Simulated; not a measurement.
**Rb₂Pd: a line through a two-coordinate scan**

Program: an electronic-structure code. Level of theory: DFT PBE, scalar-relativistic, plane waves, PAW. These are calculated values, not measurements.

### 1 The system as given

It takes space group Fm-3m (No. 225, cubic). The conventional cell has a = 8.224 Å, b = 8.224 Å, c = 8.224 Å, α = 90.00°, β = 90.00°, γ = 90.00°. Rb (site symmetry -43m) has 4 Pd at 3.56 Å as nearest neighbours. Pd (site symmetry m-3m) is surrounded by 8 Rb at 3.56 Å.

Coordinates:

```cif
data_structure
_symmetry_space_group_name_H-M 'P 1'
_symmetry_Int_Tables_number 1
_cell_length_a 5.8152
_cell_length_b 5.8152
_cell_length_c 5.8152
_cell_angle_alpha 60.000
_cell_angle_beta 60.000
_cell_angle_gamma 60.000
_cell_volume 139.05
loop_
_atom_site_label
_atom_site_type_symbol
_atom_site_fract_x
_atom_site_fract_y
_atom_site_fract_z
_atom_site_occupancy
Rb1 Rb 0.25000 0.25000 0.25000 1
Rb2 Rb 0.75000 0.75000 0.75000 1
Pd1 Pd 0.00000 0.00000 0.00000 1
```

It goes back to a database entry, which need not be the stable form.

This cell was relaxed beforehand with the same method: volume 46.35 Å³/atom, gap on the mesh 0.87 eV.

### 2 What is varied

The energy is mapped over two homogeneous strains (x along [1 0 0], y along [0 1 0], z along [0 0 1] of the conventional cell).

The axes are (1) normal strain along x: 7 values from −15 to 15 %; (2) normal strain along y: 7 values from −15 to 15 %.

Nothing else is relaxed (symmetry fixes all fractional coordinates). Energies count from the relaxed crystal. Points are written as (first, second).

### 3 Grid point (−15 %, 10 %)

File input.yaml:

```yaml
crystal:
  lattice:
    - [0.0, 4.5231893449, 4.1119903135]
    - [3.4951917665, 0.0, 4.1119903135]
    - [3.4951917665, 4.5231893449, 0.0]
  atoms:
    - { symbol: Rb, position: [0.25, 0.25, 0.25] }
    - { symbol: Rb, position: [0.75, 0.75, 0.75] }
    - { symbol: Pd, position: [0.0, 0.0, 0.0] }
basis:
  ecutwfc: 420
kpoints:
  mp_grid: { grid: [6, 6, 6] }
hamiltonian:
  xc: pbe
scf:
  occupations: { method: gaussian, width: 0.05 }
output:
  forces: true
  stress: true
  eigenvalues: true
```

The run is started by

```console
$ dft run input.yaml --threads 1 --pin off --max-ram 2048MiB --backend cpu --events-out ev --progress --plain --runs-dir out
```

Q: Estimate wall time and peak memory on 1 thread of Arm Neoverse N1, shared host.

About 13 s, with a peak of 0.46 GiB.
